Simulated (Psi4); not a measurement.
# BSiH3ClO (SMILES [SiH3]O[B]Cl) at U-r2SCAN/cc-pVDZ

What is the vertical ionisation energy of BSiH3ClO at U-r2SCAN/cc-pVDZ? 

Program for the calculation: Psi4 1.11.

1 further run of the same task is left out (set aside as unsound or not needed).

## Step 1: The system as given

The species is BSiH3ClO (7 atoms), meant as a doublet with charge 0. SMILES: `[SiH3]O[B]Cl`. Geometry: relaxed at PBE0-D4/def2-TZVP. This is one conformer, not always the lowest.

Bond lengths: Si1–O2 1.667 Å, O2–B3 1.324 Å, B3–Cl4 1.747 Å, Si1–H5 1.480 Å, Si1–H6 1.482 Å, Si1–H7 1.480 Å. Angles: Si1–O2–B3 133.9°, O2–B3–Cl4 123.5°, O2–Si1–H5 107.1°, O2–Si1–H6 109.9°, O2–Si1–H7 107.2°, H5–Si1–H6 110.9°, H5–Si1–H7 110.6°, H6–Si1–H7 110.9°.

## Step 2: The energy at U-r2SCAN/cc-pVDZ

File bclh3osi.xyz:

```xyz
7
BClH3OSi
Si    -0.573000     0.775400     0.374800
O      0.044900    -0.648400    -0.233600
B      1.256200    -1.042100    -0.596600
Cl     1.605000    -2.636800    -1.219100
H     -1.201300     0.456800     1.676100
H      0.515600     1.766600     0.541200
H     -1.586300     1.260400    -0.588400
```

File run_ase.py:

```python
import numpy as np
from ase.calculators.psi4 import Psi4
from ase.io import read

atoms = read('bclh3osi.xyz')
calc = Psi4(atoms=atoms, method='r2scan', basis='cc-pVDZ', memory='2200MB', num_threads=1, charge=0, multiplicity=2, label='psi4-calc', reference='uks')
calc.psi4.set_options({'puream': True, 'e_convergence': 1e-09, 'd_convergence': 1e-08, 'scf_type': 'pk', 'dft_radial_points': 99, 'dft_spherical_points': 590, 'maxiter': 100})
atoms.calc = calc

print(f'energy: {atoms.get_potential_energy():.6f} eV')
```

Run with:

```console
python run_ase.py
```

psi4-calc.dat:

```text
[...]
  Running in c1 symmetry.
[...]
  Nuclear repulsion =  174.532067006571907
[...]
  Multiplicity = 2
[...]
  Nalpha       = 24
  Nbeta        = 23
[...]
    Number of basis functions: 79
[...]
   @UKS iter   1:  -851.33015034964626   -2.03554e-01   8.19556e-03 ADIIS/DIIS
[...]
   @UKS iter  13:  -851.50777938152305   -1.13687e-12   8.28530e-09 DIIS
[...]
   @S^2 Observed:                7.538751046E-01
[...]
    Orbital Energies [Eh]
    ---------------------
    Alpha Occupied:
       1A   -101.207966     2A    -65.892951     3A    -19.011825
       4A     -9.372593     5A     -7.115807     6A     -7.109812
       7A     -7.108463     8A     -6.729303     9A     -5.258360
      10A     -3.603046    11A     -3.598713    12A     -3.598673
      13A     -1.020657    14A     -0.804012    15A     -0.582733
      16A     -0.471196    17A     -0.427123    18A     -0.406301
      19A     -0.405646    20A     -0.334223    21A     -0.331460
      22A     -0.305026    23A     -0.304970    24A     -0.182557
    Alpha Virtual:
      25A     -0.048689    26A     -0.008845    27A      0.046153
[...]
  @UKS Final Energy:  -851.50777938152305
   => Energetics <=
    Nuclear Repulsion Energy =            174.5320670065719071
    One-Electron Energy =               -1521.8405151345989452
    Two-Electron Energy =                 558.6930459396435253
    DFT Exchange-Correlation Energy =     -62.8923771931395592
    Empirical Dispersion Energy =           0.0000000000000000
    VV10 Nonlocal Energy =                  0.0000000000000000
    Total Energy =                       -851.5077793815230507
[...]
 Multipole Moments:
 ------------------------------------------------------------------------------------
     Multipole            Electronic (a.u.)      Nuclear  (a.u.)        Total (a.u.)
 ------------------------------------------------------------------------------------
 L = 1.  Multiply by 2.5417464519 to convert [e a0] to [Debye]
 Dipole X            :          4.8883629           -5.3556156           -0.4672527
 Dipole Y            :         -6.9748893            7.6142246            0.6393353
 Dipole Z            :         -3.3359626            3.6447657            0.3088031
 Magnitude           :                                                    0.8499612
[...]
```

On the terminal:

```text
energy: -23170.706888 eV
```

Wall time 70 s (1 thread of AMD EPYC 7R43 (Zen 3), shared host); peak memory 1.3 GiB.

## Step 3: The singlet cation: energy and gradient at r2SCAN/cc-pVDZ

bclh3osi.xyz is that of step 2.

File run.py:

```python
import psi4

psi4.set_memory('2200 MB')
psi4.set_num_threads(1)
psi4.set_output_file('psi4.out', False)

with open('bclh3osi.xyz') as f:
    atoms = ''.join(f.readlines()[2:])
geom = psi4.geometry('1 1\n' + atoms + 'symmetry c1')

psi4.set_options({
    'puream': True,
    'e_convergence': 1e-09,
    'd_convergence': 1e-08,
    'scf_type': 'pk',
    'dft_radial_points': 99,
    'dft_spherical_points': 590,
})

result, w = psi4.gradient('r2scan/cc-pVDZ', return_wfn=True)
psi4.oeprop(w, 'MAYER_INDICES', 'DIPOLE', 'WIBERG_LOWDIN_INDICES')
print('gradient / Eh bohr^-1')
print(result.np.round(6))
print(f'energy = {w.energy():.10f} Eh')
```

Run with:

```console
python run.py
```

psi4.out:

```text
[...]
  Running in c1 symmetry.
[...]
  Nuclear repulsion =  174.532067006571907
[...]
  Multiplicity = 1
[...]
  Nalpha       = 23
  Nbeta        = 23
[...]
    Number of basis functions: 79
[...]
   @RKS iter   1:  -851.05223633202570    7.43597e-02   7.53468e-03 DIIS/ADIIS
[...]
   @RKS iter  12:  -851.20077305443544   -5.68434e-13   2.10081e-09 DIIS
[...]
    Orbital Energies [Eh]
    ---------------------
    Doubly Occupied:
       1A   -101.484501     2A    -66.066142     3A    -19.284028
       4A     -9.645937     5A     -7.391171     6A     -7.381710
       7A     -7.381115     8A     -7.061019     9A     -5.433972
      10A     -3.780404    11A     -3.773239    12A     -3.772840
      13A     -1.280209    14A     -1.062402    15A     -0.819874
      16A     -0.686468    17A     -0.677162    18A     -0.649047
      19A     -0.625221    20A     -0.560887    21A     -0.552833
      22A     -0.501750    23A     -0.493377
[...]
  @RKS Final Energy:  -851.20077305443544
   => Energetics <=
    Nuclear Repulsion Energy =            174.5320670065719071
    One-Electron Energy =               -1510.8374421072842324
    Two-Electron Energy =                 547.6315035077416269
    DFT Exchange-Correlation Energy =     -62.5269014614647105
    Empirical Dispersion Energy =           0.0000000000000000
    VV10 Nonlocal Energy =                  0.0000000000000000
    Total Energy =                       -851.2007730544354445
[...]
  -Total Gradient:
     Atom            X                  Y                   Z
    ------   -----------------  -----------------  -----------------
       1        0.042645386680    -0.069623206941    -0.032136662184
       2       -0.096980856826     0.028464434699     0.027900677987
       3        0.082646851485     0.075919223140     0.011158683051
       4       -0.020222861094    -0.047772128270    -0.012961295072
       5       -0.001684250815     0.005234109367    -0.000820319543
       6       -0.005604961147     0.003288861456     0.002128263149
       7       -0.000816960287     0.003443396588     0.004367252493
[...]
 Multipole Moments:
 ------------------------------------------------------------------------------------
     Multipole            Electronic (a.u.)      Nuclear  (a.u.)        Total (a.u.)
 ------------------------------------------------------------------------------------
 L = 1.  Multiply by 2.5417464519 to convert [e a0] to [Debye]
 Dipole X            :          5.9270701           -5.3556156            0.5714545
 Dipole Y            :         -7.0879605            7.6142246            0.5262641
 Dipole Z            :         -3.5672338            3.6447657            0.0775318
 Magnitude           :                                                    0.7807210
[...]
```

The script printed:

```text
gradient / Eh bohr^-1
[[ 0.042645 -0.069623 -0.032137]
 [-0.096981  0.028464  0.027901]
 [ 0.082647  0.075919  0.011159]
 [-0.020223 -0.047772 -0.012961]
 [-0.001684  0.005234 -0.00082 ]
 [-0.005605  0.003289  0.002128]
 [-0.000817  0.003443  0.004367]]
energy = -851.2007730544 Eh
```

It took 56 s on 1 thread of AMD EPYC 7R43 (Zen 3), shared host; peak memory 1.3 GiB.

## Step 4: Results

Level: U-r2SCAN/cc-pVDZ.

| quantity | value |
| --- | --- |
| doublet BSiH3ClO: total energy | -851.50778 Eh |
| doublet BSiH3ClO: dipole moment | 2.16 D |
| doublet BSiH3ClO: HOMO energy (highest over α and β) | -4.97 eV |
| doublet BSiH3ClO: LUMO energy (lowest over α and β) | -1.77 eV |
| doublet BSiH3ClO: ⟨S²⟩ | 0.754 |
| singlet cation: total energy | -851.20077 Eh |
| singlet cation: HOMO energy | -13.43 eV |
| singlet cation: LUMO energy | -11.22 eV |
| singlet cation: HOMO–LUMO gap | 2.21 eV |
| singlet cation: largest force on an atom | 5.799 eV/Å |
| vertical ionisation energy (to the singlet cation) | 8.354 eV |

In words: The vertical ionisation energy comes to 8.35 eV (193 kcal/mol). Only the singlet of the ionised species was computed; a triplet could lie lower.
